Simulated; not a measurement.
AlGeH₄NO, SMILES [OH][GeH]1[NH][AlH]1, an atomisation energy

Program: an electronic-structure code, Python API.

The cells in order, each with its output:

**Cell 1**
```python
from collections import Counter

import dft
```

**Cell 2**
```python
BASIS_SET = 'def2-SVPD'
XC = 'cam_b3lyp'


def single_point(molecule, charge=0, unpaired=0):
    calc = molecule.calculation().basis(gaussian=BASIS_SET).functional(XC)
    if charge:
        calc = calc.charge(charge)
    if unpaired:
        calc = calc.spin('collinear', total=unpaired)
    return calc.run(threads=1, backend='cpu').report['free_energy_ev']
```

**Cell 3**
```python
molecule = (
    dft.Crystal.molecule()
    .atom('O', (-1.6323, 0.4534, 1.0859))
    .atom('Ge', (-0.847, 0.0082, -0.4309))
    .atom('N', (0.788, 0.8813, -0.5533))
    .atom('Al', (1.4584, -0.8671, -0.0983))
    .atom('H', (-1.4244, -0.2001, 1.7184))
    .atom('H', (-1.6196, 0.2992, -1.7451))
    .atom('H', (0.9575, 1.4552, 0.3306))
    .atom('H', (2.4115, -2.0873, -0.3631))
)
```

**Cell 4**
```python
# unpaired electrons of the ground-state atoms
unpaired = {'O': 2, 'Ge': 2, 'N': 3, 'Al': 1, 'H': 1}
counts = Counter(site.symbol for site in molecule.cartesian_sites)
atom_energy = {s: single_point(dft.Crystal.molecule().atom(s, (0, 0, 0)), 0, unpaired[s]) for s in counts}
whole = single_point(molecule, 0, 0)
for s, e in atom_energy.items():
    print(f'{s:2s} x{counts[s]}  {e:14.5f} eV')
print(f'AlGeH4NO: {whole:.5f} eV')
split = sum(counts[s] * e for s, e in atom_energy.items()) - whole
print(f'atomisation energy (no zero-point term): {split:.3f} eV, {split / sum(counts.values()):.3f} eV an atom')
```
Output:
```text
O  x1     -2040.47849 eV
Ge x1    -56511.99069 eV
N  x1     -1483.49618 eV
Al x1     -6592.84521 eV
H  x4       -13.54842 eV
AlGeH4NO: -66706.76230 eV
atomisation energy (no zero-point term): 23.758 eV, 2.970 eV an atom
```

23.758 eV from the electronic energies, without the zero-point term.

What to keep in mind:
- Total energies depend on the basis set; only differences at equal settings carry meaning.
- The geometry is a force-field or estimated start, not a minimum of this method, and the basis set is short of its limit. All parts are taken at fixed geometry, without zero-point energy.
- Timing: 14 s on 1 thread of Intel(R) Xeon(R) Platinum 8259CL CPU @ 2.50GHz (Skylake/Cascade Lake), with other jobs on the host, peak memory 0.41 GiB.
